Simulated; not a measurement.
**Ca2Os3: further runs on a relaxed guess**

This session takes a relaxed cell of Ca2Os3 and sets out to see whether it has a gap, which orbitals make up the states near it and how charge is shared.

Computed with an electronic-structure code (DFT PBE, scalar-relativistic, plane waves, PAW, unless a step's input says otherwise).

1 further run of the same task is left out (set aside as unsound or not needed).

**1. Starting point**

It takes space group Pm-3m (No. 221, cubic). The conventional cell has a = 4.772 Å, b = 4.772 Å, c = 4.772 Å, α = 90.00°, β = 90.00°, γ = 90.00°. Around Ca (site symmetry m-3m) lie 12 Os at 3.37 Å. Around Ca (site symmetry m-3m) lie 6 Os at 2.39 Å. Os (site symmetry 4/mmm) has 2 Ca at 2.39 Å as nearest neighbours.

As a file:

```
CELL_PARAMETERS angstrom
4.77214 0.00000 0.00000
0.00000 4.77214 0.00000
0.00000 0.00000 4.77214
ATOMIC_POSITIONS crystal
Ca 0.00000 0.00000 0.00000
Ca 0.50000 0.50000 0.50000
Os 0.00000 0.50000 0.50000
Os 0.50000 0.00000 0.50000
Os 0.50000 0.50000 0.00000
```

It is the end of an earlier relaxation with the same method, from a generated guess; it is a trial structure. At a tolerance of 0.05 Å it has space group Pm-3m (No. 221); it has 21.74 Å³/atom, an uncorrected energy of +2.49 eV/atom over the elements.

**2. Static run: bands, density of states and charges**

input.yaml

```yaml
crystal:
  lattice:
    - [4.772143833, 0.0, 0.0]
    - [0.0, 4.772143833, 0.0]
    - [0.0, 0.0, 4.772143833]
  atoms:
    - { symbol: Ca, position: [0.0, 0.0, 0.0] }
    - { symbol: Ca, position: [0.5, 0.5, 0.5] }
    - { symbol: Os, position: [0.0, 0.5, 0.5] }
    - { symbol: Os, position: [0.5, 0.0, 0.5] }
    - { symbol: Os, position: [0.5, 0.5, 0.0] }
basis:
  ecutwfc: 420
kpoints:
  mp_grid: { grid: [8, 8, 8] }
  band_path:
    path:
      - [[0.0, 0.0, 0.0], [0.0, 0.5, 0.0], [0.5, 0.5, 0.0], [0.0, 0.0, 0.0], [0.5, 0.5, 0.5], [0.0, 0.5, 0.0]]
      - [[0.5, 0.5, 0.5], [0.5, 0.5, 0.0]]
    npoints: 14
hamiltonian:
  xc: pbe
scf:
  occupations: { method: gaussian, width: 0.1 }
  n_extra_bands: 12
output:
  forces: true
  stress: true
  eigenvalues: true
  populations: true
  dos: { projected: true, de: 0.02, nscf_kmesh: { grid: [10, 10, 10] } }
  bader: true
```

On the command line:

```
$ dft run input.yaml --threads 1 --pin off --max-ram 2048MiB --backend cpu --events-out ev --progress --plain --runs-dir out
```

Log:

```text
Warning: RAYON_NUM_THREADS=1 ignored (pool sized by the plan → 1); use --threads N
scf.n_extra_bands = 12 over 34 filled bands (N_el = 68.0): the run solves 46 bands
Engine: dft, aarch64-unknown-linux-gnu
Pseudopotentials: kind: paw
Pseudopotential: Ca, paw, valence charge 10, recommended cutoff 420 eV (normal), Ca.paw
Pseudopotential: Os, paw, valence charge 16, recommended cutoff 420 eV (normal), Os.paw
Functional definition: PBE
  parameter kappa = 0.804
  parameter beta = 0.06672455060314922
  exchange = pbe_x(kappa = kappa, mu = beta*pi^2/3)
  correlation = pbe_c(beta = beta)
Crystal: 5 atoms, lattice volume = 108.678 Å³
Basis set: ecut = 420 eV, 2103 PW (Γ), exchange–correlation on 64×64×64 points (8 copies of the dense FFT grid, shifted against one another)
Bands: 46, of which v1, the nominal top of the filled ones, is band 34 counted from 1 (33 counted from 0)
Symmetry: 48 space group operations
Space group: Pm-3m (ITA 221), of the structure as read, at distance tolerance 4.8e-5 Å
k-points: 35 of 512
Non-local potential: Ca, projectors of the file, l = 0: 3, l = 1: 2, l = 2: 2
Non-local potential: Os, projectors of the file, l = 0: 3, l = 1: 2, l = 2: 2, l = 3: 1
PAW form: soft (Blöchl's): semilocal exchange-correlation on the pseudo side does not see the compensation charge
PAW one-centre angular grid: Ca, 110 points (default); XC on 64 Gauss nodes
PAW one-centre angular grid: Os, 590 points (default); XC on 64 Gauss nodes
Initial density: superposition of atomic densities (neutral atoms: chi_scale 0, normalization atom), corrected by the library's trained network
Initial wavefunctions: pseudopotential atomic-orbital guess
Functional: x = pbe(κ = 0.804, μ = 0.2195149727645171), c = pbe(β = 0.06672455060314922)
SCF iter   1: F=—  HF=-37774.961834 eV  |F-HF|=—  |Δ(HF+E_count)|=         —  Δρ=1.26e-2  dr2=9.56e-2  ethr=1.77e-3  ⟨swp⟩=7.4  Hψ=6958  notcnv=0  defer=19
preconditioner: auto → Kerker (q_TF=auto, 2.523 Å⁻¹)  [metal: Δε(μ)=0.018 eV  Ē_g=10.509 eV  σ=0.100 eV  W_gap=0.10  n_scr=26 (ndim 8)  ℏωp=22.5 eV  f_vac=0.000  D(μ)=9.82/eV (n_scr^D=122)]
SCF iter   2: F=—  HF=-37774.946389 eV  |F-HF|=—  |Δ(HF+E_count)|=   1.54e-2  Δρ=5.02e-3  dr2=1.77e-2  ethr=1.41e-4  ⟨swp⟩=1.1  Hψ=1893  notcnv=0  defer=66
SCF iter   3: F=—  HF=-37774.944342 eV  |F-HF|=—  |Δ(HF+E_count)|=   2.05e-3  Δρ=1.52e-3  dr2=3.19e-3  ethr=2.60e-5  ⟨swp⟩=1.3  Hψ=1493  notcnv=0  defer=66
SCF iter   4: F=—  HF=-37774.943853 eV  |F-HF|=—  |Δ(HF+E_count)|=   4.90e-4  Δρ=3.57e-4  dr2=3.90e-4  ethr=4.69e-6  ⟨swp⟩=2.0  Hψ=1818  notcnv=0  defer=66
SCF iter   5: F=—  HF=-37774.943748 eV  |F-HF|=—  |Δ(HF+E_count)|=   1.05e-4  Δρ=1.19e-4  dr2=2.21e-5  ethr=5.74e-7  ⟨swp⟩=2.0  Hψ=1912  notcnv=0  defer=66
SCF iter   6: F=—  HF=-37774.943710 eV  |F-HF|=—  |Δ(HF+E_count)|=   3.76e-5  Δρ=3.14e-5  dr2=8.20e-7  ethr=3.26e-8  ⟨swp⟩=2.0  Hψ=1923  notcnv=0  defer=70
SCF iter   7: F=-37774.943710 eV  HF=-37774.943710 eV  |F-HF|=3.82e-9  |Δ(HF+E_count)|=   2.54e-7  Δρ=7.25e-6  dr2=5.60e-8  ethr=1.47e-10  ⟨swp⟩=9.2  Hψ=7035  notcnv=0
SCF 1 converged in 7 iterations: F = -37774.943710 eV  dr2 = 5.60e-8
NSCF: frozen V_eff on 86 k-points
NSCF: frozen V_eff on 56 k-points
SCF converged after 7 iterations
Free energy (F): -37774.943710 eV
Harris-Foulkes:  -37774.943710 eV  (|F-HF|=3.82e-9)
Internal energy: -37774.896583 eV  (E = F + TS)
E sigma→0 (E₀):  -37774.920147 eV
Entropy (-TS):   -0.047127 eV (-9.425 meV/atom)
Fermi energy:    12.388911 eV
--- Per-component energies (eV) ---
  E_band       = -914.142689
  E_kinetic    = 2262.832634
  E_local      = -5886.326654  (includes V_loc(G=0)·N_el)
  E_nonlocal   = 124.256227
  E_hartree    = 2267.383924
  E_xc         = -1070.758389
  E_vxc        = -1189.026816  (∫ρ·V_xc dr)
  E_paw        = -28754.020128  (= ΣΔE_a)
  E_vpaw       = -760.632134  (= ΣTr[D̂ρ^β])
  E_aug_tail   = -0.000217  (compensation charges beyond the density's cutoff)
  E_ewald      = -6718.263979
  E_smearing   = -0.047127  (= −TS)
  E_closure    = 0.000000  (closes the sum)
  Σ components = -37774.943710   (vs F -37774.943710, Δ=0.00e0)
--- Forces (eV/Å), atoms counted from 1 ---
  atom   1  Ca    -0.00000000    -0.00000000    -0.00000000
  atom   2  Ca     0.00000000     0.00000000     0.00000000
  atom   3  Os     0.00000000    -0.00000000     0.00000000
  atom   4  Os    -0.00000000    -0.00000000    -0.00000000
  atom   5  Os    -0.00000000    -0.00000000    -0.00000000
  max |Σ_I F_I| component: 9.81e-29 eV/Å
--- Stress (GPa, compression-positive) ---
        0.000286       0.000000       0.000000
       -0.000000       0.000286       0.000000
        0.000000       0.000000       0.000286
  P = ⅓ Tr σ = 0.0003 GPa (0.003 kbar)
--- Band table (eV; the first three rows and the last of 35) ---
  k-point 0: bands = ["-72.6976", "-72.6934", "-72.6934", "-32.3857", "-32.3857", "-32.3857", "-32.0837", "-32.0837", "-32.0837", "-32.0792", "-32.0792", "-32.0792", "-27.5512", "-25.6501", "-8.5561", "-8.5561", "-8.5561", "-6.9396", "-6.9396", "-6.9396", "6.9540", "8.9997", "8.9997", "8.9997", "9.7319", "9.7319", "10.4553", "10.4553", "10.6201", "11.8999", "11.8999", "11.8999", "13.3144", "13.3144", "13.3144", "13.4277", "14.8910", "14.8910", "14.8910", "14.9356", "14.9356", "18.1623", "18.1623", "18.1623", "18.5262", "18.5262"]
  k-point 1: bands = ["-72.6975", "-72.6935", "-72.6934", "-32.3891", "-32.3854", "-32.3854", "-32.0846", "-32.0837", "-32.0837", "-32.0796", "-32.0796", "-32.0793", "-27.5511", "-25.6375", "-8.5582", "-8.5562", "-8.5562", "-6.9984", "-6.9423", "-6.9423", "7.0908", "9.0252", "9.1008", "9.1008", "9.7702", "9.8286", "10.4709", "10.5447", "10.7371", "11.8512", "11.9129", "11.9129", "12.9923", "12.9923", "13.3146", "13.3276", "13.7805", "14.9182", "15.1150", "15.1150", "15.8702", "17.9591", "18.1063", "18.1063", "18.1438", "18.5545"]
  k-point 2: bands = ["-72.6971", "-72.6939", "-72.6934", "-32.3973", "-32.3845", "-32.3845", "-32.0865", "-32.0837", "-32.0837", "-32.0804", "-32.0804", "-32.0794", "-27.5509", "-25.6070", "-8.5631", "-8.5565", "-8.5565", "-7.1377", "-6.9486", "-6.9486", "7.4731", "9.0899", "9.3867", "9.3867", "9.7543", "10.0774", "10.5402", "10.5998", "11.2538", "11.7310", "11.9154", "11.9154", "12.3902", "12.3902", "12.8030", "13.0158", "13.3152", "14.8805", "15.4151", "15.4151", "16.4419", "17.1505", "18.1025", "18.1074", "18.1074", "18.5700"]
  k-point 34: bands = ["-72.6948", "-72.6948", "-72.6948", "-32.5457", "-32.3380", "-32.3380", "-32.1117", "-32.1117", "-32.1117", "-32.0564", "-32.0564", "-32.0564", "-27.5504", "-25.3959", "-8.5635", "-8.5635", "-8.5635", "-7.3638", "-7.3638", "-7.3638", "9.5509", "9.5509", "9.5509", "9.9374", "11.0821", "11.0821", "11.0821", "12.3891", "12.3891", "12.4203", "12.4203", "12.4203", "12.5428", "12.5428", "12.5428", "13.2236", "13.2236", "13.2236", "14.5400", "14.6879", "14.6879", "14.6879", "17.6212", "17.6212", "18.0095", "18.0095"]
--- Löwdin populations: 5 sites ---
  site symbol       q [e]
     0     Ca      8.7379
     1     Ca      8.5277
     2     Os     16.3989
     3     Os     16.3989
     4     Os     16.3989
  spilling = 0.022613 (of n_electrons = 68.000000)
--- Bader charges: 5 sites ---
  site symbol  charge [e]  shift [e]
     0     Ca      1.4125     0.0000
     1     Ca      0.6163     0.0029
     2     Os     -0.6763     0.0010
     3     Os     -0.6763     0.0010
     4     Os     -0.6763     0.0010
  estimated error of the sums over rays = 9.1e-4 e
```

It took 64 s on 1 thread of Arm Neoverse V1, shared host; peak memory 0.49 GiB.

Per atom:

```csv
atom,Löwdin electrons,Bader charge (e),Bader volume (Å³)
Ca1,8.74,+1.41,14.3
Ca2,8.53,+0.62,9.7
Os3,16.40,-0.68,28.2
Os4,16.40,-0.68,28.2
Os5,16.40,-0.68,28.2
```

The Löwdin counts miss 1.54 of the 68 electrons, which the atomic orbitals do not span, so they are no charges.

From bands.tsv, the levels nearest the Fermi level at the path's corners, in eV from the Fermi level:

```tsv
point	band 30	band 31	band 32	band 33	band 34	band 35	band 36	band 37
Γ	-0.49	-0.49	-0.49	0.93	0.93	0.93	1.04	2.50
X	-1.11	-0.94	-0.84	-0.28	-0.28	-0.16	0.49	0.93
M	-1.29	-1.29	-0.40	-0.36	0.18	0.21	0.21	0.47
Γ	-0.49	-0.49	-0.49	0.93	0.93	0.93	1.04	2.50
R	0.03	0.03	0.03	0.15	0.15	0.15	0.83	0.83
X	-1.11	-0.94	-0.84	-0.28	-0.28	-0.16	0.49	0.93
R	0.03	0.03	0.03	0.15	0.15	0.15	0.83	0.83
M	-1.29	-1.29	-0.40	-0.36	0.18	0.21	0.21	0.47
```

States per cell in windows of 1 eV, from dos.tsv and pdos.tsv (zero at the Fermi level):

| from | to | total | Ca 4s | Os 6s | Os 5d |
| --- | --- | --- | --- | --- | --- |
| -5 | -4 | 0.62 | 0.24 | 0.32 | 0.03 |
| -4 | -3 | 2.09 | 0.28 | 0.62 | 1.07 |
| -3 | -2 | 7.47 | 0.38 | 1.24 | 5.33 |
| -2 | -1 | 8.73 | 0.18 | 0.34 | 7.58 |
| -1 | 0 | 9.06 | 0.20 | 0.18 | 8.11 |
| 0 | 1 | 5.76 | 0.27 | 0.31 | 4.79 |
| 1 | 2 | 2.43 | 0.07 | 0.91 | 1.09 |
| 2 | 3 | 2.03 | 0.22 | 0.40 | 0.43 |
| 3 | 4 | 2.77 | 0.14 | 0.18 | 0.29 |
| 4 | 5 | 3.57 | 0.35 | 0.20 | 0.19 |

The solved bands begin to run out at 5.6 eV, so nothing above is shown.

A further 40 or so states lie below the table's range.

**3. A further run, with the input changed**

input.yaml

```yaml
crystal:
  lattice:
    - [4.772143833, 0.0, 0.0]
    - [0.0, 4.772143833, 0.0]
    - [0.0, 0.0, 4.772143833]
  atoms:
    - { symbol: Ca, position: [0.0, 0.0, 0.0] }
    - { symbol: Ca, position: [0.5, 0.5, 0.5] }
    - { symbol: Os, position: [0.0, 0.5, 0.5] }
    - { symbol: Os, position: [0.5, 0.0, 0.5] }
    - { symbol: Os, position: [0.5, 0.5, 0.0] }
basis:
  ecutwfc: 420
kpoints:
  mp_grid: { grid: [8, 8, 8] }
hamiltonian:
  xc: pbe
scf:
  occupations: { method: gaussian, width: 0.1 }
  max_iter: 1
output:
  forces: true
  eigenvalues: true
  stress: true
```

On the command line:

```
$ dft run input.yaml --threads 1 --pin off --max-ram 2048MiB --backend cpu --events-out ev --progress --plain --runs-dir out
```

Log:

```text
Warning: RAYON_NUM_THREADS=1 ignored (pool sized by the plan → 1); use --threads N
Engine: dft, aarch64-unknown-linux-gnu
Pseudopotentials: kind: paw
Pseudopotential: Ca, paw, valence charge 10, recommended cutoff 420 eV (normal), Ca.paw
Pseudopotential: Os, paw, valence charge 16, recommended cutoff 420 eV (normal), Os.paw
Functional definition: PBE
  parameter kappa = 0.804
  parameter beta = 0.06672455060314922
  exchange = pbe_x(kappa = kappa, mu = beta*pi^2/3)
  correlation = pbe_c(beta = beta)
Crystal: 5 atoms, lattice volume = 108.678 Å³
Basis set: ecut = 420 eV, 2103 PW (Γ), exchange–correlation on 64×64×64 points (8 copies of the dense FFT grid, shifted against one another)
Bands: 41, of which v1, the nominal top of the filled ones, is band 34 counted from 1 (33 counted from 0)
Symmetry: 48 space group operations
Space group: Pm-3m (ITA 221), of the structure as read, at distance tolerance 4.8e-5 Å
k-points: 35 of 512
Non-local potential: Ca, projectors of the file, l = 0: 3, l = 1: 2, l = 2: 2
Non-local potential: Os, projectors of the file, l = 0: 3, l = 1: 2, l = 2: 2, l = 3: 1
PAW form: soft (Blöchl's): semilocal exchange-correlation on the pseudo side does not see the compensation charge
PAW one-centre angular grid: Ca, 110 points (default); XC on 64 Gauss nodes
PAW one-centre angular grid: Os, 590 points (default); XC on 64 Gauss nodes
Initial density: superposition of atomic densities (neutral atoms: chi_scale 0, normalization atom), corrected by the library's trained network
Initial wavefunctions: pseudopotential atomic-orbital guess
Functional: x = pbe(κ = 0.804, μ = 0.2195149727645171), c = pbe(β = 0.06672455060314922)
SCF iter   1: F=—  HF=-37774.963595 eV  |F-HF|=—  |Δ(HF+E_count)|=         —  Δρ=1.25e-2  dr2=9.30e-2  ethr=1.77e-3  ⟨swp⟩=4.7  Hψ=13647  notcnv=0
preconditioner: auto → Kerker (q_TF=auto, 2.523 Å⁻¹)  [metal: Δε(μ)=0.018 eV  Ē_g=8.990 eV  σ=0.100 eV  W_gap=0.10  n_scr=26 (ndim 8)  ℏωp=22.5 eV  f_vac=0.000  D(μ)=9.83/eV (n_scr^D=122)]
Error: did not converge after 1 iterations: dr2 = 9.30e-2 (threshold 1.00e-7), under the density mixer `msr1`, which `scf.mixing.algorithm: auto` chose by the deck's other keys (type `scf.mixing.algorithm: msr1` to keep it); raise `scf.max_iter`, which need not help a stalled SCF, or adjust the mixing (`scf.mixing`) or, under a smearing, its width (`scf.occupations.width`, in either direction: another width is another result); this SCF holds its density and magnetisation to the symmetry operations that it keeps, and cannot end on a state that breaks one of them: if the state sought breaks one, re-run with `crystal.symmetry.detect: false`, without `crystal.symmetry.time_reversal: true`, on a non-collinear deck whose state breaks time reversal, with `crystal.symmetry.time_reversal: false` beside it (there exact exchange or a DFT+U term alone can polarise the run; a magnetic state wants starting moments), where the deck allows it (that run may end on another state, and need not converge either); this run sums exchange and correlation on more points than the dense box has (`basis.xc_grid`), where a deck that converges on the dense box may not converge: try another level (where the key is left out runs that use forces, runs that use the stress, dielectric runs by a finite field, finite-displacement phonons, runs of phonons.displacement_patterns under a GGA or a meta-GGA, phonons by method: dfpt, dielectric runs by the response, runs on support functions, runs on PAW files under a meta-GGA or a hybrid on one, runs at kind: all_electron or under a hybrid on a GGA, runs under a text's formulas of a gradient, and runs on PAW files that evaluate rPW86 or Becke's exchange or LYP's correlation can take a finer level, which can go by the root key accuracy; a number is taken as typed), or, where it is served, `1`, the dense box, on which forces and the stress change with where the atoms sit on the grid; a lower level also moves a field's Born charges, by the response (dielectric, § Limitations, in the input reference) or by a finite field; under a meta-GGA, try another mixer (`scf.mixing.algorithm: anderson` or `broyden`); mind that the stability of the state on which such a run converges can go unchecked at the default of `scf.lower_state_search`; see `basis.xc_grid`, Limitations — the other mixer that `auto` picks from is left to try (`scf.mixing.algorithm: broyden`); it can need more iterations, either can converge an SCF that the other leaves open, and the two can end on different states; the input reference at `scf.mixing.algorithm` says more, and from which start to try it
```

Run time: 4 s. Hardware: 1 thread of Arm Neoverse V1, shared host; peak memory 0.36 GiB.

Residual by cycle in both runs. The quantity is the density residual dr2, in eV.

```csv
cycle,this run,step 2
1,0.093,0.0956
2,-,0.0177
3,-,0.00319
4,-,3.9e-4
5,-,2.2e-5
6,-,8.2e-7
7,-,5.6e-8
```

**4. Reading the log**

The SCF did not converge in 1 cycle. The density residual dr2 stood at 0.093 eV (threshold 1.0e-7). Its numbers are not properties of the system.

Look at the input: scf.max_iter is 1. The limit on iterations ended the loop before it was done.

What to do: delete scf.max_iter (the default then holds).

**5. Outcome**

| quantity | value |
| --- | --- |
| gap | none (metal) |
| states at the Fermi level | 10.40 per eV per cell |
| Bader charges | Ca +0.62 to +1.41, Os -0.68 e |

Bands cross the Fermi level: a metal at this level of theory. Of the projected weight within 0.25 eV of the Fermi level, the largest part is Os 5d (96 %). Charge transfer between the atoms is strong (Bader charges up to 1.4 e). These runs have no spin-orbit coupling; with Os it would split and shift bands.
